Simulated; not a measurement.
# Ga4As4Cl: the cost of one run

Computed with an electronic-structure code (DFT PBE, scalar-relativistic, plane waves, PAW, unless a step's input says otherwise).

7 further runs of the same task are left out: 7 set aside as unsound or not needed. Runs told in other sessions of the task aren't counted.

**1. The starting structure**

It takes space group P1 (No. 1, triclinic). The conventional cell has a = 4.050 Å, b = 4.050 Å, c = 26.377 Å, α = 90.00°, β = 90.00°, γ = 120.00°. As (site symmetry 1) is surrounded by 3 Ga at 2.48 Å. Ga (site symmetry 1) is surrounded by 4 As at 2.48 to 2.50 Å. As (site symmetry 1) has 4 Ga at 2.48 to 2.50 Å in its first shell of neighbours. Ga (site symmetry 1) is surrounded by 4 As at 2.48 to 2.54 Å. As (site symmetry 1) is surrounded by 4 Ga at 2.47 to 2.54 Å. Ga (site symmetry 1) is surrounded by 4 As at 2.47 to 2.61 Å. Around As (site symmetry 1) lie 4 Ga at 2.46 to 2.61 Å. Ga (site symmetry 1) has 1 Cl at 2.18 Å and 3 As at 2.46 Å in its first shell of neighbours. Only part of the 9 independent sites is listed.

Coordinates:

```
CELL_PARAMETERS angstrom
4.04953 0.00000 0.00000
-2.02477 3.50700 0.00000
0.00000 0.00000 26.37695
ATOMIC_POSITIONS crystal
As 0.33333 0.66667 0.15165
Ga 0.66667 0.33333 0.18348
As 0.66667 0.33333 0.27815
Ga 0.33333 0.66667 0.30998
As 0.33333 0.66667 0.40641
Ga 0.66667 0.33333 0.43671
As 0.66667 0.33333 0.53559
Ga 0.33333 0.66667 0.56401
Cl 0.33333 0.88889 0.63933
```

This is the geometry of the first run shown, built on a cell relaxed beforehand with the same method.

**2. Plan of the line**

Atoms count from 1 in the order of the input.

Cl is moved over the surface cell; relaxed at each place: the height of the adsorbate's atoms; substrate rigid; the origin of the map has the adsorbate above Ga8.

First coordinate, position of Cl9 along the first surface vector, from above Ga8: 9 values from 0.000 to 0.889, periodic. Second coordinate, position of Cl9 along the second surface vector, from above Ga8: 9 values from 0.000 to 0.889, periodic.

Relaxed at each point: the height of the adsorbate's atoms; substrate rigid. Points are written as (first, second).

The two vectors of the plane (Å): (4.050, 0.000, 0.000); (-2.025, 3.507, 0.000).

**3. Grid point (0/9, 2/9) of the map's two axes**

Input file input.yaml:

```yaml
crystal:
  lattice:
    - [4.0495347693, 0.0, 0.0]
    - [-2.0247673847, 3.5069999838, 0.0]
    - [0.0, 0.0, 26.3769492746]
  atoms:
    - { symbol: As, position: [0.3333333333, 0.6666666667, 0.1516475601] }
    - { symbol: Ga, position: [0.6666666667, 0.3333333333, 0.1834795374] }
    - { symbol: As, position: [0.6666666667, 0.3333333333, 0.2781491155] }
    - { symbol: Ga, position: [0.3333333333, 0.6666666667, 0.3099810927] }
    - { symbol: As, position: [0.3333333333, 0.6666666667, 0.4064123605] }
    - { symbol: Ga, position: [0.6666666667, 0.3333333333, 0.4367072898] }
    - { symbol: As, position: [0.6666666667, 0.3333333333, 0.5355940981] }
    - { symbol: Ga, position: [0.3333333333, 0.6666666667, 0.5640132648] }
    - { symbol: Cl, position: [0.3333333333, 0.8888888889, 0.6393314332], spin: 1.0 }
basis:
  ecutwfc: 420
kpoints:
  mp_grid: { grid: [9, 9, 1] }
hamiltonian:
  xc: pbe
  pseudopotentials: { kind: paw, paw: { folder: soft_1 } }
scf:
  occupations: { method: gaussian, width: 0.05 }
output:
  forces: true
  eigenvalues: true
  populations: true
magnetization:
  spin_polarized: true
relax:
  adjacent_minimum: "off"
  f_tol: 0.025
  max_steps: 16
  constraints: [{ sites: [0, 1, 2, 3, 4, 5, 6, 7] }, { sites: [8], fix: xy }]
efield:
  axis: 3
  dipole_correction: true
  ramp_width: 0.04
```

On the command line:

```console
> dft run input.yaml --threads 4 --pin off --max-ram 12288MiB --backend cpu --events-out ev --progress --plain --runs-dir out
```

Q: Estimate wall time and peak memory on 4 threads of Arm Neoverse V2, shared host.

About 5.1 min, with a peak of 1.9 GiB.
